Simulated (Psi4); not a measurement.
# One shape, several levels: AlSiH5O2 (SMILES O[SiH2][O][AlH2])

Wanted: a comparison of 3 runs (HF/cc-pVDZ, MP2/cc-pVDZ, CCSD/cc-pVDZ) of AlSiH5O2. 

Program for the calculation: Psi4 1.11.

## (1) The structure to begin with

AlSiH5O2: 9 atoms, total charge 0, spin state singlet. As SMILES, `O[SiH2][O][AlH2]`. The Si2–H7 distance was set to 1.710 Å, away from the relaxed value.

Bond lengths: O1–Si2 1.642 Å, Si2–O3 1.619 Å, O3–Al4 1.683 Å, O1–H5 0.958 Å, Si2–H6 1.480 Å, Al4–H8 1.580 Å, Al4–H9 1.579 Å. Angles: O1–Si2–O3 112.5°, Si2–O3–Al4 173.6°, O1–Si2–H6 104.7°, O3–Si2–H6 110.1°, Si2–O1–H5 117.9°, O3–Al4–H8 117.8°, O3–Al4–H9 118.1°, H8–Al4–H9 124.1°. A long bond or contact: Si2–H7 1.710 Å.

## (2) A single-point energy at HF/cc-pVDZ (run 1)

File calc.inp:

```
memory 1600 mb

molecule {
  0 1
  O     -0.718541     1.774160    -1.100331
  Si     0.249559     1.141460     0.064769
  O      0.327359    -0.474140    -0.004431
  Al     0.402259    -2.135740    -0.262731
  H     -1.664241     1.650560    -1.013031
  H      1.582659     1.727560    -0.197131
  H     -0.337300     1.564900     1.614200
  H     -0.882941    -2.850940    -0.838931
  H      1.742159    -2.885840     0.103269
  symmetry c1
  no_reorient
  no_com
}

set {
  basis         cc-pVDZ
  reference     rhf
  puream        true
  e_convergence 1e-09
  d_convergence 1e-08
  scf_type      pk
}

energy_value, wavefunction = energy("hf", return_wfn=True)
```

Command:

```sh
$ psi4 calc.inp calc.out -n 1
```

calc.out:

```text
[...]
  Running in c1 symmetry.
[...]
  Nuclear repulsion =  208.445262119966031
[...]
  Multiplicity = 1
[...]
  Nalpha       = 24
  Nbeta        = 24
[...]
    Number of basis functions: 89
[...]
   @RHF iter   1:  -683.45286421906781   -1.20553e+00   6.84190e-03 ADIIS/DIIS
[...]
   @RHF iter  11:  -683.60645842248073   -3.41061e-12   4.13048e-09 DIIS
[...]
    Orbital Energies [Eh]
    ---------------------
    Doubly Occupied:
       1A    -68.845043     2A    -58.499153     3A    -20.559680
       4A    -20.547288     5A     -6.181154     6A     -4.913578
       7A     -4.289715     8A     -4.288308     9A     -4.286988
      10A     -3.229063    11A     -3.227791    12A     -3.225547
      13A     -1.348230    14A     -1.310315    15A     -0.765336
      16A     -0.690008    17A     -0.584956    18A     -0.581058
      19A     -0.550245    20A     -0.522794    21A     -0.506318
      22A     -0.497142    23A     -0.429571    24A     -0.419951
[...]
  @RHF Final Energy:  -683.60645842248073
   => Energetics <=
    Nuclear Repulsion Energy =            208.4452621199660314
    One-Electron Energy =               -1363.5049771656445046
    Two-Electron Energy =                 471.4532566231978308
    Total Energy =                       -683.6064584224807277
[...]
 Multipole Moments:
 ------------------------------------------------------------------------------------
     Multipole            Electronic (a.u.)      Nuclear  (a.u.)        Total (a.u.)
 ------------------------------------------------------------------------------------
 L = 1.  Multiply by 2.5417464519 to convert [e a0] to [Debye]
 Dipole X            :        -11.7703796           11.4027454           -0.3676342
 Dipole Y            :          3.6555698           -4.1154078           -0.4598380
 Dipole Z            :         22.1049871          -22.0690853            0.0359018
 Magnitude           :                                                    0.5898261
[...]
```

Wall time 6.6 s (1 thread of AMD EPYC 9R45 (Zen 5), shared host); peak memory 0.39 GiB.

## (3) A single-point energy at MP2/cc-pVDZ (run 2)

File calc.py:

```python
import psi4

psi4.set_memory(1600000000)
psi4.set_num_threads(1)
psi4.core.set_output_file('psi4.out', False)

mol = psi4.geometry("""
O     -0.718541     1.774160    -1.100331
Si     0.249559     1.141460     0.064769
O      0.327359    -0.474140    -0.004431
Al     0.402259    -2.135740    -0.262731
H     -1.664241     1.650560    -1.013031
H      1.582659     1.727560    -0.197131
H     -0.337300     1.564900     1.614200
H     -0.882941    -2.850940    -0.838931
H      1.742159    -2.885840     0.103269
units angstrom
symmetry c1
""")

psi4.set_options(dict(puream=True, e_convergence=1e-09, d_convergence=1e-08, scf_type='pk', num_frozen_docc=12, mp2_type='conv'))

e_tot = psi4.energy("mp2/cc-pVDZ", molecule=mol)
print(f'total energy {e_tot:.8f} hartree = {e_tot * 27.211386:.5f} eV')
```

Command:

```sh
$ python calc.py
```

psi4.out:

```text
[...]
  Running in c1 symmetry.
[...]
  Nuclear repulsion =  208.445262119966088
[...]
  Multiplicity = 1
[...]
  Nalpha       = 24
  Nbeta        = 24
[...]
    Number of basis functions: 89
[...]
   @RHF iter   1:  -683.45286421906758   -1.20553e+00   6.84190e-03 ADIIS/DIIS
[...]
   @RHF iter  11:  -683.60645842248175   -6.02540e-12   4.13048e-09 DIIS
[...]
    Orbital Energies [Eh]
    ---------------------
    Doubly Occupied:
       1A    -68.845043     2A    -58.499153     3A    -20.559680
       4A    -20.547288     5A     -6.181154     6A     -4.913578
       7A     -4.289715     8A     -4.288308     9A     -4.286988
      10A     -3.229063    11A     -3.227791    12A     -3.225547
      13A     -1.348230    14A     -1.310315    15A     -0.765336
      16A     -0.690008    17A     -0.584956    18A     -0.581058
      19A     -0.550245    20A     -0.522794    21A     -0.506318
      22A     -0.497142    23A     -0.429571    24A     -0.419951
[...]
  @RHF Final Energy:  -683.60645842248175
   => Energetics <=
    Nuclear Repulsion Energy =            208.4452621199660882
    One-Electron Energy =               -1363.5049771656447319
    Two-Electron Energy =                 471.4532566231968076
    Total Energy =                       -683.6064584224817509
[...]
 Multipole Moments:
 ------------------------------------------------------------------------------------
     Multipole            Electronic (a.u.)      Nuclear  (a.u.)        Total (a.u.)
 ------------------------------------------------------------------------------------
 L = 1.  Multiply by 2.5417464519 to convert [e a0] to [Debye]
 Dipole X            :          0.0845761           -0.4522102           -0.3676342
 Dipole Y            :         -1.9623888            1.5025508           -0.4598380
 Dipole Z            :         -0.8525489            0.8884507            0.0359018
 Magnitude           :                                                    0.5898261
[...]
	SCS-MP2 Total Energy (a.u.)        :  -684.13951966549098
	SOS-MP2 Total Energy (a.u.)        :  -684.09805265565547
	SCSN-MP2 Total Energy (a.u.)       :  -683.82540423441344
[...]
	SOS-PI-MP2 Total Energy (a.u.)     :  -684.17998502785110
[...]
	MP2 Total Energy (a.u.)            :  -684.14052131296648
[...]
```

On the terminal:

```text
total energy -684.14052131 hartree = -18616.41180 eV
```

Run time: 12 s. Hardware: 1 thread of AMD EPYC 9R45 (Zen 5), shared host; peak memory 0.44 GiB.

## (4) A single-point energy at CCSD/cc-pVDZ (run 3)

File alh5o2si.py:

```python
import psi4

psi4.set_memory('1600 MB')
psi4.set_num_threads(1)
psi4.set_output_file('output.dat', False)

molecule = psi4.geometry("""
0 1
O
Si 1 1.641641
O 2 1.618952 1 112.4956
Al 3 1.683224 1 140.69568 2 -174.00106
H 1 0.95773 2 117.8965 3 71.69515
H 2 1.479615 3 110.14721 1 -116.33724
H 2 1.7101 6 111.80711 1 -119.27453
H 4 1.579638 3 117.82141 6 -139.40734
H 4 1.578587 8 124.05699 3 179.11941
units angstrom
symmetry c1
""")

options = {'puream': True, 'e_convergence': 1e-09, 'd_convergence': 1e-08, 'scf_type': 'pk', 'num_frozen_docc': 12}
psi4.set_options(options)

E = psi4.energy('ccsd/cc-pVDZ')
print(f'total energy {E:.8f} hartree = {E * 27.211386:.5f} eV')
```

Command:

```sh
$ python alh5o2si.py
```

output.dat:

```text
[...]
  Running in c1 symmetry.
[...]
  Nuclear repulsion =  208.445254841311055
[...]
  Multiplicity = 1
[...]
  Nalpha       = 24
  Nbeta        = 24
[...]
    Number of basis functions: 89
[...]
   @RHF iter   1:  -683.45286420038508   -1.20553e+00   6.84190e-03 DIIS/ADIIS
[...]
   @RHF iter  11:  -683.60645840762845   -3.63798e-12   4.13048e-09 DIIS
[...]
    Orbital Energies [Eh]
    ---------------------
    Doubly Occupied:
       1A    -68.845043     2A    -58.499153     3A    -20.559680
       4A    -20.547288     5A     -6.181154     6A     -4.913578
       7A     -4.289715     8A     -4.288308     9A     -4.286989
      10A     -3.229062    11A     -3.227791    12A     -3.225547
      13A     -1.348230    14A     -1.310315    15A     -0.765336
      16A     -0.690008    17A     -0.584956    18A     -0.581058
      19A     -0.550245    20A     -0.522794    21A     -0.506318
      22A     -0.497142    23A     -0.429571    24A     -0.419951
[...]
  @RHF Final Energy:  -683.60645840762845
   => Energetics <=
    Nuclear Repulsion Energy =            208.4452548413110549
    One-Electron Energy =               -1363.5049627664313903
    Two-Electron Energy =                 471.4532495174919973
    Total Energy =                       -683.6064584076284518
[...]
 Multipole Moments:
 ------------------------------------------------------------------------------------
     Multipole            Electronic (a.u.)      Nuclear  (a.u.)        Total (a.u.)
 ------------------------------------------------------------------------------------
 L = 1.  Multiply by 2.5417464519 to convert [e a0] to [Debye]
 Dipole X            :          0.4663119           -0.8063555           -0.3400436
 Dipole Y            :         -2.0801594            1.5984273           -0.4817321
 Dipole Z            :          0.2011263           -0.2152208           -0.0140945
 Magnitude           :                                                    0.5898255
[...]
      * MP2 total energy                      = -684.140521306244750
[...]
      * CCSD total energy                     = -684.178537738187174
```

On the terminal:

```text
total energy -684.17853774 hartree = -18617.44628 eV
```

Wall time 26 s (1 thread of AMD EPYC 9R45 (Zen 5), shared host); peak memory 0.54 GiB.

## (5) Overview of the runs

```tsv
run	level	frozen core orbitals	mp2 type	energy (Eh)	HOMO energy (eV)	LUMO energy (eV)	HOMO–LUMO gap (eV)	wall time
1	HF/cc-pVDZ	0	–	-683.606458	-11.43	1.48	12.91	6.6 s
2	MP2/cc-pVDZ	12	conv	-684.140521	-11.43	1.48	12.91	12 s
3	CCSD/cc-pVDZ	12	–	-684.178538	-11.43	1.48	12.91	26 s
```

## (6) Results

```
                                           quantity          value
                                run 3: total energy  -684.17854 Eh
         run 3: HOMO energy (Hartree–Fock orbitals)      -11.43 eV
         run 3: LUMO energy (Hartree–Fock orbitals)        1.48 eV
       run 3: HOMO–LUMO gap (Hartree–Fock orbitals)       12.91 eV
run 3: correlation energy (12 core orbitals frozen)     -572.1 mEh
                               run 3: T1 diagnostic          0.013
```

**Reading.** Below the HF energy at the same shape and in the same basis (cc-pVDZ): MP2 -534.1 mEh; CCSD -572.1 mEh. All runs together took 45 s, the longest 26 s.
